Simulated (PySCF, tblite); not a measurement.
**CH3B2Br2F: geometry, infrared bands, NMR shifts and spin-spin couplings**

Aim: predict the infrared bands, NMR shifts and spin-spin couplings of CH3B2Br2F (`FB(Br)CBBr`).

Computed with tblite 0.8.0 and PySCF 2.14.0, with density-fitted response routines of our own, on a single molecule in the gas phase. Atoms are numbered from 0 throughout.

**1. Starting geometry**

9 atoms, charge 0, multiplicity 1; geometry from: force field or distance geometry start.

Bonds of the start (Å): F0–B1 1.45, B1–Br2 1.98, B1–C3 1.59, C3–B4 1.60, B4–Br5 2.00, C3–H6 1.11, C3–H7 1.10, B4–H8 1.18.

**2. Optimising the geometry with GFN2-xTB**

The job: settings as JSON, then the geometry in Å.

```
{"job": {"kind": "relax", "xc": "GFN2-xTB", "basis": "xTB"}, "charge": 0, "multiplicity": 1}
F     -2.078800    -0.372100     0.917300
B     -1.285800     0.368600    -0.040800
Br    -1.901600     2.138600    -0.695000
C      0.075500    -0.251700    -0.582600
B      1.107700    -0.436500     0.628000
Br     2.849700     0.541900     0.597700
H     -0.128400    -1.244900    -1.036900
H      0.517200     0.417000    -1.338900
H      0.858100    -1.154900     1.525900
```

Run with:

```bash
OMP_NUM_THREADS=1 python probes_run.py task.json out
```

This one command runs all jobs of the session in turn.

Standard output:

```text
step      E/eV     max force
  0    -520.57292    3.485
  1    -520.87552    2.140
  2    -520.98239    4.115
  3    -521.10203    0.635
  4    -521.13014    0.350
  5    -521.14492    0.208
  6    -521.14814    0.174
  7    -521.15170    0.127
  8    -521.15317    0.147
  9    -521.15497    0.131
 10    -521.15596    0.124
 11    -521.15717    0.131
 12    -521.15849    0.118
 13    -521.15968    0.108
 14    -521.16025    0.061
 15    -521.16049    0.052
 16    -521.16073    0.048
 17    -521.16102    0.053
 18    -521.16124    0.042
 19    -521.16134    0.028
 20    -521.16140    0.029
 21    -521.16151    0.042
 22    -521.16166    0.058
 23    -521.16183    0.049
 24    -521.16193    0.023
 25    -521.16200    0.025
 26    -521.16211    0.047
 27    -521.16233    0.086
 28    -521.16275    0.123
 29    -521.16335    0.128
 30    -521.16395    0.082
 31    -521.16441    0.055
 32    -521.16472    0.058
 33    -521.16513    0.090
 34    -521.16565    0.087
 35    -521.16604    0.043
 36    -521.16628    0.045
 37    -521.16650    0.056
 38    -521.16675    0.071
 39    -521.16700    0.058
 40    -521.16718    0.044
 41    -521.16730    0.045
 42    -521.16743    0.042
 43    -521.16762    0.049
 44    -521.16789    0.064
 45    -521.16821    0.061
 46    -521.16848    0.046
 47    -521.16864    0.040
 48    -521.16878    0.038
 49    -521.16897    0.043
 50    -521.16919    0.043
 51    -521.16937    0.033
 52    -521.16947    0.030
 53    -521.16952    0.026
 54    -521.16958    0.027
 55    -521.16967    0.035
 56    -521.16975    0.030
 57    -521.16979    0.014
 58    -521.16980    0.005
```

Hardware: 1 thread of Arm Neoverse V1, shared host.

The steps of the relaxation: (not every step is listed)

```
step  energy from step 0 (eV)  largest force (eV/Å)
   0                   0.0000                3.4855
   1                  -0.3026                2.1401
   2                  -0.4095                4.1148
   3                  -0.5291                0.6347
   4                  -0.5572                0.3499
   5                  -0.5720                0.2077
   6                  -0.5752                0.1738
   7                  -0.5788                0.1271
   8                  -0.5803                0.1472
  12                  -0.5856                0.1177
  16                  -0.5878                0.0481
  20                  -0.5885                0.0289
  24                  -0.5890                0.0235
  28                  -0.5898                0.1227
  32                  -0.5918                0.0577
  36                  -0.5934                0.0454
  40                  -0.5943                0.0438
  44                  -0.5950                0.0636
  48                  -0.5959                0.0378
  52                  -0.5966                0.0302
  53                  -0.5966                0.0259
  54                  -0.5967                0.0270
  55                  -0.5968                0.0348
  56                  -0.5968                0.0305
  57                  -0.5969                0.0141
  58                  -0.5969                0.0046
```

Distances of close pairs at the start and the end, largest changes first:

```
  bond  before (Å)  after (Å)  change (Å)
B4–Br5       1.998      1.858      -0.141
 F0–B1       1.448      1.317      -0.130
B1–Br2       1.985      1.876      -0.109
 C3–B4       1.602      1.583      -0.019
 C3–H6       1.111      1.094      -0.017
 C3–H7       1.102      1.092      -0.010
 B1–C3       1.591      1.582      -0.009
 B4–H8       1.177      1.172      -0.005
```

The final coordinates are the input of the step that follows.

**3. Harmonic vibrations with GFN2-xTB**

The job: settings as JSON, then the geometry in Å.

```
{"job": {"kind": "ir", "xc": "GFN2-xTB", "basis": "xTB"}, "charge": 0, "multiplicity": 1}
F     -2.088111    -0.283213     0.691269
B     -1.245318     0.385475    -0.068909
Br    -1.689534     2.173398    -0.423568
C      0.074276    -0.313731    -0.590814
B      1.123077    -0.409477     0.590798
Br     2.562881     0.760682     0.681806
H     -0.192360    -1.328960    -0.899418
H      0.479892     0.220833    -1.452432
H      0.988759    -1.199014     1.446088
```

Standard output:

```text
mode    cm-1     km/mol
  1      19.6      0.83
  2      35.6      2.84
  3     154.3      2.57
  4     223.1      4.64
  5     270.2     10.30
  6     318.2     17.54
  7     439.7     35.75
  8     542.2     18.03
  9     639.3      0.71
 10     688.5     98.06
 11     849.4      7.23
 12     921.5     77.68
 13     982.9    347.16
 14    1031.1     73.75
 15    1098.0     42.78
 16    1152.9    446.13
 17    1250.8    302.73
 18    1449.3      6.57
 19    2643.4     61.06
 20    2950.2      0.04
 21    2978.9     32.78
```

The strongest bands and the atoms that carry them (share of the mass-weighted mode):

```
cm⁻¹  km/mol                               atoms
 688    98.1                    H8 46 %, B4 35 %
 922    77.7  B1 28 %, H8 21 %, C3 17 %, B4 16 %
 983   347.2  C3 39 %, B4 26 %, B1 17 %, H7 11 %
1031    73.8           H6 55 %, B1 21 %, H8 11 %
1098    42.8           H8 39 %, H6 25 %, B4 22 %
1153   446.1           H7 56 %, C3 16 %, H8 13 %
1251   302.7           B1 64 %, F0 23 %, H7 11 %
2643    61.1                             H8 92 %
```

**4. Shielding tensors: PBE0/pcSseg-1**

The job, as its differences from that of step 3:

```diff
@@ -1,2 +1,2 @@
-{"job": {"kind": "ir", "xc": "GFN2-xTB", "basis": "xTB"}, "charge": 0, "multiplicity": 1}
+{"job": {"kind": "nmr", "xc": "PBE0", "basis": "pcSseg-1"}, "charge": 0, "multiplicity": 1}
 F     -2.088111    -0.283213     0.691269
```

With the program's defaults for keys left out, this is: GIAO PBE0/pcSseg-1 NMR shielding, non-relativistic, gas phase.

Standard output:

```text
coarse grid: 42920 points
cycle   1  E = -5336.4626045062  dE = -1.744e+00  |g| = 1.081e+00  |ddm| = 2.936e+00
cycle   2  E = -5336.4354709611  dE =  2.713e-02  |g| = 8.560e-01  |ddm| = 7.518e-01
cycle   3  E = -5336.5150614419  dE = -7.959e-02  |g| = 3.016e-01  |ddm| = 5.997e-01
cycle   4  E = -5336.5279853479  dE = -1.292e-02  |g| = 5.266e-02  |ddm| = 1.824e-01
cycle   5  E = -5336.5283429265  dE = -3.576e-04  |g| = 1.112e-02  |ddm| = 3.733e-02
cycle   6  E = -5336.5283723309  dE = -2.940e-05  |g| = 2.014e-03  |ddm| = 1.060e-02
cycle   7  E = -5336.5283731465  dE = -8.155e-07  |g| = 8.553e-04  |ddm| = 2.595e-03
final grid: 87496 points
cycle   8  E = -5336.5283605041  dE =  1.558e-07  |g| = 1.159e-03  |ddm| = 2.394e-03
cycle   9  E = -5336.5283601121  dE =  3.920e-07  |g| = 1.648e-03  |ddm| = 2.886e-03
cycle  10  E = -5336.5283609180  dE = -8.060e-07  |g| = 1.000e-04  |ddm| = 1.727e-03
cycle  11  E = -5336.5283609193  dE = -1.281e-09  |g| = 8.225e-06  |ddm| = 7.377e-05
cycle  12  E = -5336.5283609193  dE = -2.183e-11  |g| = 4.591e-06  |ddm| = 9.842e-06
converged SCF energy = -5336.5283609193

GIAO shielding tensors (ppm)
atom      isotropic    diamagn.    paramagn.     s11        s22        s33       span
  0 F      163.412     466.578    -303.166     -0.445     98.888    391.792    392.238
  1 B       51.574     189.898    -138.324      9.672     69.677     75.372     65.700
  2 Br    2236.089    3124.368    -888.278   1639.776   2382.231   2686.261   1046.486
  3 C      140.590     257.905    -117.315     85.723    159.622    176.425     90.702
  4 B       21.048     189.524    -168.476    -35.311    -11.635    110.089    145.400
  5 Br    1973.235    3123.477   -1150.242   1263.391   1938.744   2717.569   1454.178
  6 H       28.994      30.548      -1.554     26.184     26.939     33.860      7.675
  7 H       28.912      31.645      -2.733     26.721     29.442     30.574      3.853
  8 H       24.148      28.242      -4.094     21.152     24.035     27.257      6.105
```

Run time: 24 s. Hardware: 1 thread of Arm Neoverse V1, shared host; peak memory 0.83 GiB.

The references, computed at this level on geometries of the same kind, shield at (ppm): ¹H TMS 31.72, ¹³C TMS 186.9, ¹⁹F CFCl3 170.9, ¹¹B BF3·OEt2 100.1, ⁷⁹Br HBr 2622. Their shielding less the atom's gives the shift. The references are single molecules in the gas phase, so shifts against H2O, NH3, PH3, H3PO4 or CFCl3 are not on the usual liquid scales and can be off by tens of ppm. Atoms listed in one row are averaged.

```
 atoms                           environment  σ (ppm)  δ (ppm)  δ scaled to CDCl3
    C3                 sp3 CH2 bonded to 2 B    140.6     46.3               43.3
    H8   hydrogen on a boron bonded to C, Br    24.15     7.57                  –
H6, H7  hydrogen on an sp3 CH2 bonded to 2 B    28.95     2.76               2.71
    F0                  fluorine bonded to B    163.4      7.5                  –
    B4              boron bonded to C, Br, H     21.0     79.0                  –
    B1              boron bonded to C, Br, F     51.6     48.5                  –
   Br5                   bromine bonded to B     1973      649                  –
   Br2                   bromine bonded to B     2236      386                  –
```

The scaled column applies a straight-line fit of computed shieldings to shifts measured in CDCl3, with any fitted terms for Cl, Br or S neighbours, and one for carbons that bear F (root-mean-square error 0.16 ppm for H, 1.9 ppm for C).

The run also stored atomic charges by several schemes (e):

```
atoms  Mulliken    IAO  Hirshfeld  ESP fit
   F0     -0.26  -0.29      -0.12    -0.19
   B1      0.61   0.41       0.23     0.29
  Br2     -0.21  -0.01      -0.05    -0.09
   C3     -0.62  -0.58      -0.23    -0.17
   B4      0.26   0.05       0.14     0.14
  Br5     -0.17   0.03      -0.02    -0.08
```

Mayer bond orders: F0–B1 1.15, B1–Br2 1.13, B1–C3 0.98, C3–B4 1.00, B4–Br5 1.23.

**5. Spin-spin couplings: B3LYP/pcSseg-1+pcJ-1**

The job, as its differences from that of step 4:

```diff
@@ -1,2 +1,2 @@
-{"job": {"kind": "nmr", "xc": "PBE0", "basis": "pcSseg-1"}, "charge": 0, "multiplicity": 1}
+{"job": {"kind": "j", "xc": "B3LYP", "basis": "pcJ-1"}, "charge": 0, "multiplicity": 1}
 F     -2.088111    -0.283213     0.691269
```

Method: B3LYP/pcJ-1 Br:pcSseg-1 indirect spin-spin coupling, non-relativistic, gas phase.

Standard output:

```text
coarse grid: 42920 points
cycle   1  E = -5337.3577735730  dE = -1.776e+00  |g| = 1.155e+00  |ddm| = 2.869e+00
cycle   2  E = -5337.3049782881  dE =  5.280e-02  |g| = 1.007e+00  |ddm| = 8.715e-01
cycle   3  E = -5337.4171959483  dE = -1.122e-01  |g| = 3.591e-01  |ddm| = 7.186e-01
cycle   4  E = -5337.4350241420  dE = -1.783e-02  |g| = 6.440e-02  |ddm| = 2.200e-01
cycle   5  E = -5337.4355757867  dE = -5.516e-04  |g| = 1.634e-02  |ddm| = 4.661e-02
cycle   6  E = -5337.4356364563  dE = -6.067e-05  |g| = 2.662e-03  |ddm| = 1.414e-02
cycle   7  E = -5337.4356377506  dE = -1.294e-06  |g| = 1.314e-03  |ddm| = 3.545e-03
final grid: 87496 points
cycle   8  E = -5337.4356057010  dE =  5.827e-07  |g| = 1.954e-03  |ddm| = 3.542e-03
cycle   9  E = -5337.4356041759  dE =  1.525e-06  |g| = 3.030e-03  |ddm| = 5.130e-03
cycle  10  E = -5337.4356068592  dE = -2.683e-06  |g| = 1.566e-04  |ddm| = 3.145e-03
cycle  11  E = -5337.4356068630  dE = -3.795e-09  |g| = 1.559e-05  |ddm| = 1.196e-04
cycle  12  E = -5337.4356068631  dE = -4.275e-11  |g| = 6.226e-06  |ddm| = 1.591e-05
converged SCF energy = -5337.4356068631

Indirect spin-spin couplings (Hz)
  i      j    bonds     total        FC       PSO       DSO        SD
  0 F    1 B    1   -175.420  -113.401   -61.874     1.230    -1.375
  0 F    3 C    2     15.662    24.723    -9.375     0.083     0.232
  0 F    4 B    3      2.858     0.864     0.809     0.251     0.935
  0 F    6 H    3      6.250     7.607    -1.606     0.370    -0.121
  0 F    7 H    3     23.495    25.608    -0.687    -1.286    -0.140
  0 F    8 H    4      0.999     0.538    -0.239     0.660     0.040
  1 B    3 C    1     62.102    63.683    -2.152     0.447     0.124
  1 B    4 B    2      0.010    -0.689     0.262     0.265     0.172
  1 B    6 H    2     -9.581    -9.819    -0.290     0.426     0.101
  1 B    7 H    2     -9.047    -9.192    -0.425     0.499     0.071
  1 B    8 H    3     -0.045    -0.360     0.003     0.329    -0.017
  3 C    4 B    1     45.753    48.006    -2.722     0.355     0.113
  3 C    6 H    1    125.385   122.448     1.718     0.957     0.262
  3 C    7 H    1    134.756   132.106     1.353     1.046     0.252
  3 C    8 H    2     10.989    11.145    -0.240     0.083     0.002
  4 B    6 H    2     -7.046    -7.029    -0.336     0.223     0.097
  4 B    7 H    2     -8.928    -8.900    -0.304     0.225     0.051
  4 B    8 H    1    167.344   166.791    -1.503     1.360     0.697
  6 H    7 H    2     -7.136    -8.183     2.529    -1.624     0.142
  6 H    8 H    3      4.128     3.612     0.026     0.400     0.090
  7 H    8 H    3      8.274     8.020     1.808    -1.555     0.001
```

Run time: 97 s. Hardware: 1 thread of Arm Neoverse V1, shared host; peak memory 1.1 GiB.

A choice of the couplings up to four bonds, sorted by the number of bonds, with means over like pairs; isotopes 11B, 13C, 19F, 1H:

```
 pair  bonds  J (Hz)  Fermi contact (Hz)  dihedral (°)
F0–B1      1  -175.4              -113.4             –
B4–H8      1   167.3               166.8             –
C3–H6      1   130.1               127.3             –
B1–C3      1    62.1                63.7             –
C3–B4      1    45.8                48.0             –
F0–C3      2    15.7                24.7             –
C3–H8      2    11.0                11.1             –
B1–H6      2    -9.3                -9.5             –
B4–H6      2    -8.0                -8.0             –
H6–H7      2    -7.1                -8.2             –
F0–H6      3    14.9                16.6             –
H6–H8      3     6.2                 5.8             –
F0–B4      3     2.9                 0.9           -76
```

The response was solved for the nuclei of B, C, F, H alone, so couplings that need other nuclei can be missing.

Quadrupole couplings from the field gradients of the same density:

```
atom  isotope  eQq/h (MHz)     η
 Br2     79Br        307.2  0.60
 Br5     79Br        272.5  0.98
  B4      11B        4.440  0.59
  B1      11B        3.189  0.61
```

Joined with the shifts from before (PBE0/pcSseg-1, unscaled), the couplings predict the line list below for 600 MHz. Couplings to quadrupolar nuclei are left out.

¹H NMR δ 7.57 (br, 1H), 2.76 (m, 2H).

**6. What came out**

| quantity | value |
| --- | --- |
| strongest single infrared mode (GFN2-xTB) | 1153 cm⁻¹, 446 km/mol |
| zero-point energy (GFN2-xTB) | 29.5 kcal/mol |
| ¹³C shifts against TMS (PBE0/pcSseg-1) | 46.3 ppm |
| ¹H shifts against TMS (PBE0/pcSseg-1, means over atoms taken as alike) | 7.57, 2.76 ppm |
| ¹⁹F shifts against CFCl3 (PBE0/pcSseg-1) | 7.5 ppm |
| ¹¹B shifts against BF3·OEt2 (PBE0/pcSseg-1) | 79.0, 48.5 ppm |
| ⁷⁹Br shifts against HBr (PBE0/pcSseg-1) | 649, 386 ppm |
| largest coupling of the table (B3LYP/pcSseg-1+pcJ-1) | ¹J(F,B) F0–B1, -175.4 Hz |

What this shows: Over 58 steps the energy fell by 0.597 eV; of the close pairs, B4–Br5 changed most, 1.998 to 1.858 Å. No mode is imaginary among the 21: a minimum at this level. The strongest single mode, at 1153 cm⁻¹, moves mainly H7. Unscaled tight-binding wavenumbers are off by several per cent, some by more. Its intensities can rank the bands wrongly. At PBE0/pcSseg-1: The widest tensor belongs to Br5: span 1454 ppm, with a paramagnetic part of -1150 ppm. In the run at B3LYP/pcSseg-1+pcJ-1, the largest coupling of the table is F0–B1, -175.4 Hz, of which the Fermi-contact term gives -113.4 Hz. Couplings across rotatable bonds belong to this one conformer; where others are populated, the observed values are averages. Spin-orbit coupling is left out, which matters for shieldings and couplings at and beside the heavy atoms.
